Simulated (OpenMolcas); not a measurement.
**AlI (SMILES [Al][I]): CCSD(T)/def2-SV(P) (core potential)**

Aim: the energy change on altering one bond length of AlI at CCSD(T)/def2-SV(P) (core potential), from 2 runs. 

The results are computed with OpenMolcas 26.06.

### Step 1. Starting point

AlI: 2 atoms, total charge 0, spin state singlet. SMILES: `[Al][I]`. The bond length is the measured one.

Bond lengths: Al1–I2 2.537 Å.

### Step 2. The energy at CCSD(T)/def2-SV(P) (core potential)

geom.xyz

```xyz
2

Al     0.000000     0.000000     0.000000
I      0.000000     0.000000     2.537102
```

job.input

```
>>> EXPORT MOLCAS_PRINT=2

&GATEWAY
 BasLib=$CurrDir
 Coord=geom.xyz
 Basis=def2-SVP
 Group=NoSym

&SEWARD

&SCF
 PrOrbitals=0

&RASSCF
 FileOrb=$Project.ScfOrb
 Spin=1
 Nactel=0 0 0
 Inactive=19
 Ras2=0
 OutOrbitals=Canonical
 OrbListing=Nothing

&MOTRA
 JobIph
 Frozen=9

&CCSDT
 CCT
 Triples=2
 Iterations=50
 Extrapolation=5 4
```

The basis set def2-SV(P) is read from a file made from the Basis Set Exchange's data (not shown).

Started as:

```bash
$ export MOLCAS_MEM=1860
$ pymolcas job.input > job.log
```

What it wrote (excerpt; [...] marks lines left out):

```text
--- Start Module: gateway ---
[...]
--- Stop Module: gateway /rc=_RC_ALL_IS_WELL_ ---
[...]
      Basis functions           44
[...]
       Convergence after  10 Iterations
[...]
::    Total SCF energy                               -538.5444378373
[...]
      Total spin, S                                     0.0000000000
[...]
      Number of active orbitals                  0
[...]
      Spin quantum number                      0.0
[...]
      Active orbitals                            0
[...]
      Number of CSFs                             1
[...]
      Number of root(s) required                 1
[...]
      Convergence after  4 iterations
[...]
      Natural orbitals and occupation numbers for root  1
      ************************************************************************************************************************
      *                                                    Final results                                                     *
      ************************************************************************************************************************
[...]
::    RASSCF root number  1 Total energy:   -538.54443784
[...]
      Total electronic charge=   38.000000
      Total            charge=   -0.000000
[...]
      Dipole Moment (debye):
      Origin of the operator (angstrom)=    0.0000    0.0000    2.0923
                   X=  6.5224E-16               Y= -9.6485E-17               Z= -1.9781E+00           Total=  1.9781E+00
      Quadrupole Moment (debye*angstrom):
[...]
--- Start Module: motra ---
[...]
      *** WARNING: Default frozen orbitals is overwritten by user input.
      *** Default values:   2
[...]
--- Stop Module: motra /rc=_RC_ALL_IS_WELL_ ---
--- Start Module: ccsdt ---
[...]
      Convergence after                    13  Iterations
      Total energy (diff) :    -538.72329067      -0.00000009
[...]
 METHOD                       : CCSD+T(CCSD)+<T3(1)WT1> = CCSD(T)
[...]
       CCSD     =      -538.7232906663271
[...]
--- Stop Module: ccsdt /rc=_RC_ALL_IS_WELL_ ---
[...]
```

Wall time 5.4 s (1 thread of Intel Xeon Platinum 8259CL at 2.50GHz (Skylake/Cascade Lake), shared host); peak memory 0.38 GiB.

### Step 3. The distorted shape, same level

geom.xyz

```xyz
2

Al     0.000000     0.000000     0.253702
I      0.000000     0.000000     2.537102
```

job.input

```
&gateway
  baslib=$CurrDir
  coord=geom.xyz
  basis=def2-SVP
  group=NoSym

&seward

&scf
  prorbitals=0

&rasscf
  fileorb=$Project.ScfOrb
  spin=1
  nactel=0 0 0
  inactive=19
  ras2=0
  outorbitals=Canonical
  orblisting=Nothing

&motra
  jobiph
  frozen=9

&ccsdt
  cct
  triples=2
  iterations=50
  extrapolation=5 4
```

The basis set def2-SV(P) is read from a file made from the Basis Set Exchange's data (not shown).

Started as:

```bash
$ export MOLCAS_MEM=1860
$ pymolcas job.input > job.log
```

What it wrote (excerpt; [...] marks lines left out):

```text
--- Start Module: gateway ---
[...]
--- Stop Module: gateway /rc=_RC_ALL_IS_WELL_ ---
[...]
      Basis functions           44
[...]
       Convergence after  10 Iterations
[...]
::    Total SCF energy                               -538.5269351641
[...]
      Total spin, S                                     0.0000000000
[...]
      Number of active orbitals                  0
[...]
      Spin quantum number                      0.0
[...]
      Active orbitals                            0
[...]
      Number of CSFs                             1
[...]
      Number of root(s) required                 1
[...]
      Convergence after  4 iterations
[...]
      Natural orbitals and occupation numbers for root  1
      ************************************************************************************************************************
      *                                                    Final results                                                     *
      ************************************************************************************************************************
[...]
::    RASSCF root number  1 Total energy:   -538.52693516
[...]
      Total electronic charge=   38.000000
      Total            charge=   -0.000000
[...]
      Dipole Moment (debye):
      Origin of the operator (angstrom)=    0.0000    0.0000    2.1367
                   X=  1.4661E-15               Y=  2.6526E-15               Z= -5.3019E-02           Total=  5.3019E-02
      Quadrupole Moment (debye*angstrom):
[...]
--- Start Module: motra ---
[...]
      *** WARNING: Default frozen orbitals is overwritten by user input.
      *** Default values:   2
[...]
--- Stop Module: motra /rc=_RC_ALL_IS_WELL_ ---
--- Start Module: ccsdt ---
[...]
      Convergence after                    13  Iterations
      Total energy (diff) :    -538.70793617      -0.00000003
[...]
 METHOD                       : CCSD+T(CCSD)+<T3(1)WT1> = CCSD(T)
[...]
       CCSD     =      -538.7079361690486
[...]
--- Stop Module: ccsdt /rc=_RC_ALL_IS_WELL_ ---
[...]
```

Run time: 5.4 s. Hardware: 1 thread of Intel Xeon Platinum 8259CL at 2.50GHz (Skylake/Cascade Lake), shared host; peak memory 0.38 GiB.

### Step 4. Results

Level: CCSD(T)/def2-SV(P) (core potential), 9 core orbitals frozen.

| quantity | value |
| --- | --- |
| first shape: total energy | -538.72795 Eh |
| first shape: dipole moment (mean-field density) | 1.98 D |
| first shape: HOMO energy (Hartree–Fock orbitals) | -8.64 eV |
| first shape: LUMO energy (Hartree–Fock orbitals) | 0.74 eV |
| first shape: HOMO–LUMO gap (Hartree–Fock orbitals) | 9.37 eV |
| first shape: correlation energy (9 core orbitals frozen) | -183.5 mEh |
| first shape: (T) correction | -4.66 mEh |
| distorted shape: total energy | -538.71273 Eh |
| distorted shape: dipole moment (mean-field density) | 0.05 D |
| distorted shape: HOMO energy (Hartree–Fock orbitals) | -8.22 eV |
| distorted shape: LUMO energy (Hartree–Fock orbitals) | 1.12 eV |
| distorted shape: HOMO–LUMO gap (Hartree–Fock orbitals) | 9.34 eV |
| distorted shape: correlation energy (9 core orbitals frozen) | -185.8 mEh |
| distorted shape: (T) correction | -4.80 mEh |
| energy change with the Al1–I2 bond shortened from 2.537 to 2.283 Å | 0.414 eV |

With the Al1–I2 bond shortened from 2.537 to 2.283 Å the energy rises by 0.41 eV (40.0 kJ/mol). The first shape isn't relaxed at this level, so the change isn't measured from a minimum. The triples (first shape) make up 2.5 % of the correlation energy. The triples (distorted shape) make up 2.6 % of the correlation energy.
